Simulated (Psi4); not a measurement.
# SiCNCl2F (SMILES N#C[Si](F)(Cl)Cl): MP2/cc-pVDZ

Aim: the energy change on altering one bond length of SiCNCl2F at MP2/cc-pVDZ, from 2 runs. 

Program for the calculation: Psi4 1.11.

2 further runs of the same task are left out: 2 set aside as unsound or not needed. Runs told in other sessions of the task aren't counted.

## (1) The system as given

The species is SiCNCl2F (6 atoms), meant as a singlet with charge 0. SMILES: `N#C[Si](F)(Cl)Cl`. Geometry: relaxed at PBE0-D4/def2-TZVP.

Bond lengths: N1–C2 1.151 Å, C2–Si3 1.830 Å, Si3–F4 1.572 Å, Si3–Cl5 2.006 Å, Si3–Cl6 2.006 Å. Angles: N1–C2–Si3 179.1°, C2–Si3–F4 107.4°, C2–Si3–Cl5 109.0°, C2–Si3–Cl6 109.0°, F4–Si3–Cl5 109.6°, F4–Si3–Cl6 109.6°, Cl5–Si3–Cl6 112.0°.

## (2) A single-point energy at MP2/cc-pVDZ

ccl2fnsi.inp

```
memory 2200 mb

molecule {
  N      1.752600    -1.361000     1.114200
  C      0.923100    -0.763300     0.585900
  Si    -0.381900     0.210300    -0.249400
  F     -1.471500    -0.801900    -0.758800
  Cl     0.422900     1.177100    -1.812500
  Cl    -1.203100     1.474700     1.074300
  units angstrom
  symmetry c1
  no_reorient
  no_com
}

set globals {
  basis cc-pVDZ
  puream true
  e_convergence 1e-09
  d_convergence 1e-08
  scf_type pk
  num_frozen_docc 18
  mp2_type conv
}

energy('mp2')
print_variables()
```

Command:

```bash
psi4 -i ccl2fnsi.inp -o ccl2fnsi.out -n 1
```

ccl2fnsi.out:

```text
[...]
  Running in c1 symmetry.
[...]
  Nuclear repulsion =  414.637220120483050
[...]
  Multiplicity = 1
[...]
  Nalpha       = 35
  Nbeta        = 35
[...]
    Number of basis functions: 96
[...]
   @RHF iter   1: -1399.77240630536176   -7.56799e-01   4.48961e-03 ADIIS/DIIS
[...]
   @RHF iter  13: -1399.86530649954898   -6.36646e-12   6.03549e-09 DIIS
[...]
    Orbital Energies [Eh]
    ---------------------
    Doubly Occupied:
       1A   -104.875820     2A   -104.875802     3A    -68.972922
       4A    -26.348718     5A    -15.626654     6A    -11.292575
       7A    -10.605525     8A    -10.605504     9A     -8.072644
      10A     -8.072624    11A     -8.069787    12A     -8.069773
      13A     -8.069767    14A     -8.069752    15A     -6.308587
      16A     -4.417034    17A     -4.416048    18A     -4.415204
      19A     -1.654974    20A     -1.256257    21A     -1.172808
      22A     -1.142229    23A     -0.848511    24A     -0.760377
      25A     -0.725278    26A     -0.714511    27A     -0.641949
      28A     -0.594038    29A     -0.587848    30A     -0.537951
      31A     -0.528224    32A     -0.525010    33A     -0.504071
      34A     -0.503146    35A     -0.494107
[...]
  @RHF Final Energy: -1399.86530649954898
   => Energetics <=
    Nuclear Repulsion Energy =            414.6372201204830503
    One-Electron Energy =               -2760.2529919024814262
    Two-Electron Energy =                 945.7504652824493405
    Total Energy =                      -1399.8653064995489785
[...]
 Multipole Moments:
 ------------------------------------------------------------------------------------
     Multipole            Electronic (a.u.)      Nuclear  (a.u.)        Total (a.u.)
 ------------------------------------------------------------------------------------
 L = 1.  Multiply by 2.5417464519 to convert [e a0] to [Debye]
 Dipole X            :         26.1191136          -26.5444160           -0.4253023
 Dipole Y            :        -49.8213420           50.4573883            0.6360463
 Dipole Z            :         21.5320118          -21.8365413           -0.3045295
 Magnitude           :                                                    0.8235139
[...]
	SCS-MP2 Total Energy (a.u.)        : -1400.64815713697681
	SOS-MP2 Total Energy (a.u.)        : -1400.63268325437730
	SCSN-MP2 Total Energy (a.u.)       : -1400.25868162009624
[...]
	SOS-PI-MP2 Total Energy (a.u.)     : -1400.69171223551780
[...]
	MP2 Total Energy (a.u.)            : -1400.67910490217537
[...]
```

It took 62 s on 1 thread of Intel Xeon Platinum 8259CL at 2.50GHz (Skylake/Cascade Lake), shared host; peak memory 0.59 GiB.

## (3) The distorted shape, same level

ccl2fnsi.json

```json
{
 "schema_name": "qcschema_input",
 "schema_version": 1,
 "molecule": {
  "schema_name": "qcschema_molecule",
  "schema_version": 2,
  "symbols": ["N", "C", "Si", "F", "Cl", "Cl"],
  "geometry": [2.09528297, -4.03346923, 4.4685371, 0.52775515, -2.90397993, 3.47019479, -1.93833744, -1.06414258, 1.89170656, -3.99738302, -2.97692336, 0.92908007, 0.79916518, 2.22439662, -3.4251286, -3.49018053, 1.32522714, 4.39313703],
  "molecular_charge": 0,
  "molecular_multiplicity": 1,
  "fix_symmetry": "c1"
 },
 "driver": "energy",
 "model": {
  "method": "mp2",
  "basis": "cc-pVDZ"
 },
 "keywords": {
  "puream": true,
  "e_convergence": 1e-09,
  "d_convergence": 1e-08,
  "scf_type": "pk",
  "num_frozen_docc": 18,
  "mp2_type": "conv"
 }
}
```

Command:

```bash
psi4 --qcschema ccl2fnsi.json -n 1 --memory 2200MB
```

stdout:

```text
[...]
  Running in c1 symmetry.
[...]
  Nuclear repulsion =  354.778717279089847
[...]
  Multiplicity = 1
[...]
  Nalpha       = 35
  Nbeta        = 35
[...]
    Number of basis functions: 96
[...]
   @RHF iter   1: -1399.47724840749493   -1.12382e+00   5.51019e-03 ADIIS/DIIS
[...]
   @RHF iter  16: -1399.67461498054513   -9.32232e-12   7.11673e-09 DIIS
[...]
    Orbital Energies [Eh]
    ---------------------
    Doubly Occupied:
       1A   -104.934581     2A   -104.790407     3A    -69.056374
       4A    -26.406511     5A    -15.675750     6A    -11.341686
       7A    -10.662916     8A    -10.508966     9A     -8.129970
      10A     -8.126920    11A     -8.126787    12A     -7.976017
      13A     -7.973352    14A     -7.973348    15A     -6.386040
      16A     -4.494043    17A     -4.492868    18A     -4.492096
      19A     -1.707386    20A     -1.299854    21A     -1.207995
      22A     -0.988511    23A     -0.898321    24A     -0.805594
      25A     -0.771120    26A     -0.761547    27A     -0.669663
      28A     -0.625398    29A     -0.582393    30A     -0.573693
      31A     -0.549971    32A     -0.543798    33A     -0.404015
      34A     -0.403991    35A     -0.374025
[...]
  @RHF Final Energy: -1399.67461498054513
   => Energetics <=
    Nuclear Repulsion Energy =            354.7787172790898467
    One-Electron Energy =               -2639.4748547236431477
    Two-Electron Energy =                 885.0215224640079441
    Total Energy =                      -1399.6746149805453570
[...]
 Multipole Moments:
 ------------------------------------------------------------------------------------
     Multipole            Electronic (a.u.)      Nuclear  (a.u.)        Total (a.u.)
 ------------------------------------------------------------------------------------
 L = 1.  Multiply by 2.5417464519 to convert [e a0] to [Debye]
 Dipole X            :         -2.7000570            1.3493778           -1.3506792
 Dipole Y            :          0.2168246           -0.7856529           -0.5688283
 Dipole Z            :          0.6993312            1.2108191            1.9101503
 Magnitude           :                                                    2.4076076
[...]
	SCS-MP2 Total Energy (a.u.)        : -1400.48411325448615
	SOS-MP2 Total Energy (a.u.)        : -1400.40945170345094
	SCSN-MP2 Total Energy (a.u.)       : -1400.06882797001049
[...]
	SOS-PI-MP2 Total Energy (a.u.)     : -1400.53192449060202
[...]
	MP2 Total Energy (a.u.)            : -1400.51096356940548
[...]
```

The result, in JSON:

```text
{
 "driver": "energy",
 "model": {
  "method": "mp2",
  "basis": "cc-pVDZ"
 },
 "success": true,
 "return_result": -1400.5109635694055,
 "properties": {
  "calcinfo_nbasis": 96,
  "calcinfo_nmo": 96,
  "calcinfo_nalpha": 35,
  "calcinfo_nbeta": 35,
  "calcinfo_natom": 6,
  "nuclear_repulsion_energy": 354.77871727908985,
  "return_energy": -1400.5109635694055,
  "scf_one_electron_energy": -2639.474854723643,
  "scf_two_electron_energy": 885.021522464008,
  "scf_dipole_moment": [-1.350679230112914, -0.5688283095061006, 1.9101503156817934],
  "scf_total_energy": -1399.6746149805451,
  "scf_iterations": 16,
  "mp2_same_spin_correlation_energy": -0.22398465310539836,
  "mp2_opposite_spin_correlation_energy": -0.6123639357548645,
  "mp2_singles_energy": 0.0,
  "mp2_doubles_energy": -0.8363485888602629,
  "mp2_correlation_energy": -0.8363485888603464,
  "mp2_total_energy": -1400.5109635694055
 }
}
```

Wall time 55 s (1 thread of Intel Xeon Platinum 8259CL at 2.50GHz (Skylake/Cascade Lake), shared host); peak memory 0.54 GiB.

## (4) Summary of results

Level: MP2/cc-pVDZ, 18 core orbitals frozen.

```
                                                           quantity           value
                                          first shape: total energy  -1400.67910 Eh
                   first shape: HOMO energy (Hartree–Fock orbitals)       -13.45 eV
                   first shape: LUMO energy (Hartree–Fock orbitals)         2.57 eV
                 first shape: HOMO–LUMO gap (Hartree–Fock orbitals)        16.01 eV
          first shape: correlation energy (18 core orbitals frozen)      -813.8 mEh
                                      distorted shape: total energy  -1400.51096 Eh
               distorted shape: HOMO energy (Hartree–Fock orbitals)       -10.18 eV
               distorted shape: LUMO energy (Hartree–Fock orbitals)        -3.15 eV
             distorted shape: HOMO–LUMO gap (Hartree–Fock orbitals)         7.03 eV
      distorted shape: correlation energy (18 core orbitals frozen)      -836.3 mEh
energy change with the Si3–Cl5 bond stretched from 2.006 to 3.611 Å        4.575 eV
```

One bond (distorted shape) is far stretched, which a spin-restricted single reference describes badly; perturbation theory on it can break down and give far too much correlation. With the Si3–Cl5 bond stretched from 2.006 to 3.611 Å the energy rises by 4.58 eV (106 kcal/mol). The first shape isn't relaxed at this level, so the change isn't measured from a minimum. A restricted reference can't describe the breaking bond well at this length.
